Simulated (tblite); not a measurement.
# C2H6GeO (SMILES [GeH3][CH]1CO1): GFN2-xTB

Aim: the solvation energy at fixed shape (ALPB, phenol) of C2H6GeO at GFN2-xTB, from 2 runs. 

Program for the calculation: tblite 0.8.0.

3 further runs of the same task are left out: 1 that didn't finish, 2 set aside as unsound or not needed.

## (1) The structure to begin with

C2H6GeO has 10 atoms, charge 0, and is taken as a singlet. As SMILES, `[GeH3][CH]1CO1`. Geometry: a GFN2-xTB relaxation, a rough one for these elements and not checked as a minimum.

Bond lengths: Ge1–C2 1.960 Å, C2–C3 1.463 Å, C2–O4 1.406 Å, C3–O4 1.388 Å, Ge1–H5 1.496 Å, Ge1–H6 1.491 Å, Ge1–H7 1.490 Å, C2–H8 1.088 Å, C3–H9 1.086 Å, C3–H10 1.085 Å. Some angles: Ge1–C2–C3 119.9°, Ge1–C2–O4 113.6°, C3–C2–O4 57.8°, C2–C3–O4 59.0°, C2–O4–C3 63.1°, Ge1–C2–H8 119.3°, C3–C2–H8 116.6°, O4–C2–H8 113.7°, C2–Ge1–H5 110.8°, C2–Ge1–H6 110.5°.

## (2) A calculation of the kind “dissociation” at GFN2-xTB

The input, script.py:

```python
import json
import numpy as np
from tblite.interface import Calculator

symbols = ["Ge", "C", "C", "O", "H", "H", "H", "H", "H", "H"]
numbers = np.array([32, 6, 6, 8, 1, 1, 1, 1, 1, 1])
positions = np.array([
    [0.003210, 1.458920, 0.159460],
    [-0.592730, -0.404200, 0.034620],
    [0.365190, -1.455500, -0.309340],
    [-0.021110, -1.243940, 1.007370],
    [-0.223970, 2.176850, -1.132960],
    [-0.745160, 2.175330, 1.231160],
    [1.456450, 1.470340, 0.487520],
    [-1.641350, -0.615980, -0.165530],
    [1.388120, -1.184790, -0.552180],
    [0.011350, -2.377020, -0.760110],
]) / 0.52917721

def run(atoms, charge, uhf):
    xtb = Calculator("GFN2-xTB", numbers[atoms], positions[atoms], charge=charge, uhf=uhf)
    xtb.set("verbosity", 0)
    return xtb.singlepoint()

result = run(list(range(len(numbers))), 0, 0)
a, b = [1, 2, 3, 7, 8, 9], [0, 4, 5, 6]  # atoms on either side of the bond
channels = [[0, 1, 0, 1], [1, 0, -1, 0], [-1, 0, 1, 0]]  # charge and unpaired electrons of a, then of b
print(f"whole molecule: E = {result.get('energy'):.8f} Eh")
print("fragment a:", " ".join(symbols[i] for i in a), "  fragment b:", " ".join(symbols[i] for i in b))
de = []
for qa, na, qb, nb in channels:
    ea, eb = run(a, qa, na).get("energy"), run(b, qb, nb).get("energy")
    de.append(float(ea + eb - result.get("energy")))
    print(f"a({qa:+d}, {na}) + b({qb:+d}, {nb}): E(a) = {ea:.6f}, E(b) = {eb:.6f} Eh, snapping energy {de[-1] * 2625.4996:.3f} kJ/mol")
out = {k: np.asarray(result.get(k)).tolist() for k in ("energy", "gradient", "charges", "dipole", "orbital-energies", "orbital-occupations")}
out.update(symbols=symbols, positions=(positions * 0.529177210903).tolist(), snap=de)
json.dump(out, open("results.json", "w"))
```

The run is started by

```sh
python script.py
```

Log:

```text
whole molecule: E = -13.28455903 Eh
fragment a: C C O H H H   fragment b: Ge H H H
a(+0, 1) + b(+0, 1): E(a) = -9.739416, E(b) = -3.386008 Eh, snapping energy 417.807 kJ/mol
a(+1, 0) + b(-1, 0): E(a) = -9.205273, E(b) = -3.565746 Eh, snapping energy 1348.299 kJ/mol
a(-1, 0) + b(+1, 0): E(a) = -9.936081, E(b) = -2.907362 Eh, snapping energy 1158.152 kJ/mol
```

Wall time 0.33 s (1 thread of Intel Xeon at 2.50GHz (Skylake/Cascade Lake), shared host).

## (3) A calculation of the kind “dissociation” at GFN2-xTB (ALPB phenol)

The input, run.py:

```python
import json
import numpy as np
from tblite.interface import Calculator

symbols = ["Ge", "C", "C", "O", "H", "H", "H", "H", "H", "H"]
numbers = np.array([32, 6, 6, 8, 1, 1, 1, 1, 1, 1])
positions = np.array([  # bohr
    [0.006066, 2.756959, 0.301336],
    [-1.120097, -0.763827, 0.065422],
    [0.690109, -2.750496, -0.584568],
    [-0.039892, -2.350706, 1.903653],
    [-0.423242, 4.113650, -2.140984],
    [-1.408148, 4.110778, 2.326555],
    [2.752292, 2.778540, 0.921279],
    [-3.101702, -1.164033, -0.312806],
    [2.623167, -2.238929, -1.043469],
    [0.021448, -4.491917, -1.436400],
])

def run(atoms, charge, uhf):
    tb = Calculator("GFN2-xTB", numbers[atoms], positions[atoms], charge=charge, uhf=uhf)
    tb.set("verbosity", 0)
    tb.add("alpb-solvation", "phenol")
    return tb.singlepoint()

sp = run(list(range(len(numbers))), 0, 0)
a, b = [0, 1, 2, 3, 4, 6, 7, 8, 9], [5]  # atoms on either side of the bond
channels = [[0, 1, 0, 1], [1, 0, -1, 0]]  # charge and unpaired electrons of a, then of b
print(f"whole molecule: E = {sp.get('energy'):.8f} Eh")
print("fragment a:", " ".join(symbols[i] for i in a), "  fragment b:", " ".join(symbols[i] for i in b))
de = []
for qa, na, qb, nb in channels:
    ea, eb = run(a, qa, na).get("energy"), run(b, qb, nb).get("energy")
    de.append(float(ea + eb - sp.get("energy")))
    print(f"a({qa:+d}, {na}) + b({qb:+d}, {nb}): E(a) = {ea:.6f}, E(b) = {eb:.6f} Eh, snapping energy {de[-1] * 2625.4996:.3f} kJ/mol")
out = {k: np.asarray(sp.get(k)).tolist() for k in ("energy", "gradient", "charges", "dipole", "orbital-energies", "orbital-occupations")}
out.update(symbols=symbols, positions=(positions * 0.529177210903).tolist(), snap=de)
json.dump(out, open("results.json", "w"))
```

The run is started by

```sh
python run.py
```

Log:

```text
whole molecule: E = -13.29472092 Eh
fragment a: Ge C C O H H H H H   fragment b: H
a(+0, 1) + b(+0, 1): E(a) = -12.737545, E(b) = -0.393322 Eh, snapping energy 430.199 kJ/mol
a(+1, 0) + b(-1, 0): E(a) = -12.364874, E(b) = -0.801375 Eh, snapping energy 337.303 kJ/mol
```

It took 0.39 s on 1 thread of Intel Xeon at 2.50GHz (Skylake/Cascade Lake), shared host.

## (4) Outcome

At GFN2-xTB:

```
                                        quantity         value
                         gas phase: total energy  -13.28456 Eh
                        gas phase: dipole moment        1.81 D
                          gas phase: HOMO energy     -11.18 eV
                          gas phase: LUMO energy      -3.76 eV
                        gas phase: HOMO–LUMO gap       7.41 eV
             gas phase: largest force on an atom    0.022 eV/Å
                      ALPB, phenol: total energy  -13.29472 Eh
                     ALPB, phenol: dipole moment        2.10 D
                       ALPB, phenol: HOMO energy     -11.39 eV
                       ALPB, phenol: LUMO energy      -3.78 eV
                     ALPB, phenol: HOMO–LUMO gap       7.61 eV
          ALPB, phenol: largest force on an atom    0.563 eV/Å
energy change from gas to solvent at fixed shape     -0.277 eV
```

What this shows: The solvent model (ALPB, phenol) lowers the energy by 0.28 eV (−26.7 kJ/mol) at the same shape. The largest force (ALPB, phenol) is 0.56 eV/Å: the shape isn't a stationary point for this species at this level. Mulliken charges (ALPB, phenol) run from -0.39 on O4 to +0.09 on Ge1.
